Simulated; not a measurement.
# Pt on LaPb3 (111)

Aim: for LaPb3, find the bulk's equilibrium cell, cut and relax a (111) slab, then find where and how strongly Pt adsorbs.

Program: an electronic-structure code. Level of theory: DFT PBEsol, scalar-relativistic, plane waves, PAW. These are calculated values, not measurements.

1 further run of the same task is left out (it didn't finish).

### Step 1. The structure to begin with

The structure is cubic, space group Pm-3m (No. 221). Conventional cell: a = 4.906 Å, b = 4.906 Å, c = 4.906 Å, α = 90.00°, β = 90.00°, γ = 90.00°. La (site symmetry m-3m) has 12 Pb at 3.47 Å in its first shell of neighbours. Pb (site symmetry 4/mmm) has 4 La at 3.47 Å and 8 Pb at 3.47 Å in its first shell of neighbours.

Coordinates:

```cif
data_structure
_symmetry_space_group_name_H-M 'P 1'
_symmetry_Int_Tables_number 1
_cell_length_a 4.9060
_cell_length_b 4.9060
_cell_length_c 4.9060
_cell_angle_alpha 90.000
_cell_angle_beta 90.000
_cell_angle_gamma 90.000
_cell_volume 118.08
loop_
_atom_site_label
_atom_site_type_symbol
_atom_site_fract_x
_atom_site_fract_y
_atom_site_fract_z
_atom_site_occupancy
La1 La 0.00000 0.00000 0.00000 1
Pb1 Pb 0.00000 0.50000 0.50000 1
Pb2 Pb 0.50000 0.50000 0.00000 1
Pb3 Pb 0.50000 0.00000 0.50000 1
```

### Step 2. Quick check of gap, pressure and forces

The input, input.yaml:

```yaml
crystal:
  lattice:
    - [4.9059984847, 0.0, 0.0]
    - [0.0, 4.9059984847, 0.0]
    - [0.0, 0.0, 4.9059984847]
  atoms:
    - { symbol: La, position: [0.0, 0.0, 0.0] }
    - { symbol: Pb, position: [0.0, 0.5, 0.5] }
    - { symbol: Pb, position: [0.5, 0.5, 0.0] }
    - { symbol: Pb, position: [0.5, 0.0, 0.5] }
basis:
  ecutwfc: 420
kpoints:
  mp_grid: { grid: [4, 4, 4] }
hamiltonian:
  xc: pbesol
scf:
  occupations: { method: gaussian, width: 0.1 }
output:
  forces: true
  stress: true
  eigenvalues: true
```

Run with:

```
dft run input.yaml --threads 4 --pin off --max-ram 10240MiB --backend cpu --events-out ev --progress --plain --runs-dir out
```

The program printed (excerpt; [...] marks lines left out):

```text
[...]
SCF converged after 6 iterations
Free energy (F): -41427.917335 eV
[...]
E sigma→0 (E₀):  -41427.905512 eV
Entropy (-TS):   -0.023645 eV (-5.911 meV/atom)
Fermi energy:    12.071111 eV
[...]
--- Forces (eV/Å), atoms counted from 1 ---
  atom   1  La    -0.00000000     0.00000000     0.00000000
  atom   2  Pb     0.00000000     0.00000000    -0.00000000
  atom   3  Pb    -0.00000000    -0.00000000     0.00000000
  atom   4  Pb    -0.00000000    -0.00000000    -0.00000000
[...]
--- Stress (GPa, compression-positive) ---
       -0.278453       0.000000       0.000000
       -0.000000      -0.278453       0.000000
        0.000000       0.000000      -0.278453
  P = ⅓ Tr σ = -0.2785 GPa (-2.785 kbar)
--- Band table (eV; the first three rows and the last of 10) ---
[...]
```

Run time: 1.1 s. Hardware: 4 threads of AMD EPYC 9R45 (Zen 5), shared host; peak memory 0.51 GiB.

Read-out: pressure -0.3 GPa, largest force 0.00 eV/Å, gap on this mesh none (metal). By this gap the next run takes a mesh of 10×10×10.

### Step 3. Full relaxation

Edit input.yaml of step 2 so:

```diff
@@ -13,3 +13,3 @@
 kpoints:
-  mp_grid: { grid: [4, 4, 4] }
+  mp_grid: { grid: [10, 10, 10] }
 hamiltonian:
@@ -22 +22,6 @@
   eigenvalues: true
+relax:
+  adjacent_minimum: "off"
+  f_tol: 0.005
+  max_steps: 80
+  cell: { stress_tol: 0.05 }
```

Run with:

```
dft run input.yaml --threads 4 --pin off --max-ram 10240MiB --backend cpu --events-out ev --progress --plain --runs-dir out
```

The program printed (excerpt; [...] marks lines left out):

```text
Warning: RAYON_NUM_THREADS=4 ignored (pool sized by the plan → 4); use --threads N
[...]
Pseudopotentials: kind: paw
Pseudopotential: La, paw, valence charge 11, recommended cutoff 420 eV (normal), La.paw
Pseudopotential: Pb, paw, valence charge 14, recommended cutoff 420 eV (normal), Pb.paw
Functional definition: PBEsol
[...]
Crystal: 4 atoms, lattice volume = 118.082 Å³
[...]
  cell:  # Å, volume = 116.3286 Å³
    - [4.8815993681750784, 3.520840679582915e-34, -3.851859888774472e-34]
    - [1.692210320927743e-33, 4.8815993681750784, 0.0]
    - [-4.49383653690355e-34, 0.0, 4.8815993681750784]
  atoms:
    - { symbol: La, position: [-1.9628317766427498e-35, -7.667311627656717e-37, -1.1245390387126707e-36] }
    - { symbol: Pb, position: [6.542772588610813e-36, 0.5, 0.5] }
    - { symbol: Pb, position: [0.5, 0.5, 1.022308217076393e-37] }
    - { symbol: Pb, position: [0.5, -3.5780787592616614e-37, 0.5] }
```

It took 4.1 s on 4 threads of AMD EPYC 9R45 (Zen 5), shared host; peak memory 0.64 GiB.

Relaxation path:

| step | energy from step 1 (eV/cell) | largest force component (eV/Å) | pressure (GPa) | volume (Å³) |
| --- | --- | --- | --- | --- |
| 1 | 0.0000 | 0.0000 | -0.81 | 118.08 |
| 2 | -0.0040 | 0.0000 | 0.35 | 115.58 |
| 3 | -0.0047 | 0.0000 | -0.01 | 116.33 |
| 4 | -0.0045 | 0.0000 | -0.01 | 116.33 |

Step 1 is the start. Step 4 repeats the geometry before it on a plane-wave basis chosen anew for that cell, so its energy need not be comparable with the rows above.

|  | before | after | change |
| --- | --- | --- | --- |
| a (Å) | 4.906 | 4.882 | -0.5 % |
| b (Å) | 4.906 | 4.882 | -0.5 % |
| c (Å) | 4.906 | 4.882 | -0.5 % |
| volume (Å³/atom) | 29.52 | 29.08 | -1.5 % |
| shortest distance (Å) | 3.469 | 3.452 | -0.5 % |
| space group (0.01 Å) | Pm-3m | Pm-3m | same |

Forces and stress were held to the start's 48 operations: a distortion of lower symmetry was not tested.

### Step 4. Variant: starting moments, xc lda, chi_scale 0.3, spin_polarized true

The input, input.yaml:

```yaml
crystal:
  lattice:
    - [4.8815993682, 0.0, 0.0]
    - [0.0, 4.8815993682, 0.0]
    - [0.0, 0.0, 4.8815993682]
  atoms:
    - { symbol: La, position: [0.0, 0.0, 0.0], spin: 3.0 }
    - { symbol: Pb, position: [0.0, 0.5, 0.5], spin: 1.0 }
    - { symbol: Pb, position: [0.5, 0.5, 0.0], spin: 3.0 }
    - { symbol: Pb, position: [0.5, 0.0, 0.5], spin: 3.0 }
basis:
  ecutwfc: 420
kpoints:
  mp_grid: { grid: [10, 10, 10] }
hamiltonian:
  xc: lda
scf:
  occupations: { method: gaussian, width: 0.1 }
  initial_density: { chi_scale: 0.3 }
output:
  forces: true
  eigenvalues: true
  stress: true
magnetization:
  spin_polarized: true
```

Run with:

```
dft run input.yaml --threads 4 --pin off --max-ram 10240MiB --backend cpu --events-out ev --progress --plain --runs-dir out
```

The program printed (excerpt; [...] marks lines left out):

```text
Warning: where an SCF of this run starts from atoms to list the orders of its open shells, La (site 0, from 0) starts with 0.13 μB on its 4f shell and 0.87 μB on its 5d shell, in the place of the 3.00 μB that the deck gives it: its open shells can hold no more by Hund's first rule. To [...]
Warning: RAYON_NUM_THREADS=4 ignored (pool sized by the plan → 4); use --threads N
[...]
[... 3 set-up lines as earlier in the session ...]
Functional definition: SPW92
[...]
Crystal: 4 atoms, lattice volume = 116.329 Å³
Basis set: ecut = 420 eV, 2301 PW (Γ)
[...]
WARN: the starting moments were not kept: the SCF closed with an absolute magnetisation of 3.9e-6 μB, where they sum to 10 μB in size (4 sites). That is at most 0.1 of that sum. Measured as dr2_m measures the in/out step, that magnetisation stands 4.2e-13 eV from none, at or under the [...]
Free energy (F): -40885.214817 eV
[...]
E sigma→0 (E₀):  -40885.209787 eV
Entropy (-TS):   -0.010060 eV (-2.515 meV/atom)
Fermi energy:    12.099845 eV
[...]
--- Forces (eV/Å), atoms counted from 1 ---
  atom   1  La     0.00000000     0.00000000     0.00000000
  atom   2  Pb     0.00000000     0.00000000     0.00000000
  atom   3  Pb     0.00000000     0.00000000     0.00000000
  atom   4  Pb     0.00000000     0.00000000     0.00000000
[...]
--- Stress (GPa, compression-positive) ---
       -1.737623      -0.000000       0.000000
       -0.000000      -1.737623       0.000000
        0.000000       0.000000      -1.737623
  P = ⅓ Tr σ = -1.7376 GPa (-17.376 kbar)
--- Band table (eV; the first three rows and the last of 252) ---
[...]
```

Run time: 11 s. Hardware: 4 threads of AMD EPYC 9R45 (Zen 5), shared host; peak memory 1.1 GiB.

```tsv
run	ending	energy change	pressure (GPa)	gap (eV)	force (eV/Å)	cycles	time
step 3	converged	-	0.0	0.00	0.00	-	4.1 s
variant	converged	not comparable	-1.7	0.00	0.00	18	11 s
```

After a change of functional the difference of the totals has no physical meaning; the pressure goes from 0.0 to -1.7 GPa. The spin polarisation changed too.

### Step 5. The slab

Planes are indexed in the bulk's conventional cell (Pm-3m (No. 221)), a = 4.882 Å, b = 4.882 Å, c = 4.882 Å, α = 90.00°, β = 90.00°, γ = 90.00°.

A (111) slab, 5.6 Å thick as cut, with 17 Å of vacuum; its outer planes are LaPb3 (top) and LaPb3 (bottom).

The slab as cut. Its planes from the bottom up:

```tsv
plane	atoms per cell	height over the lowest (Å)
1	LaPb3	0.00
2	LaPb3	2.82
3	LaPb3	5.64
```

(Part 1 of 4 ends here.)
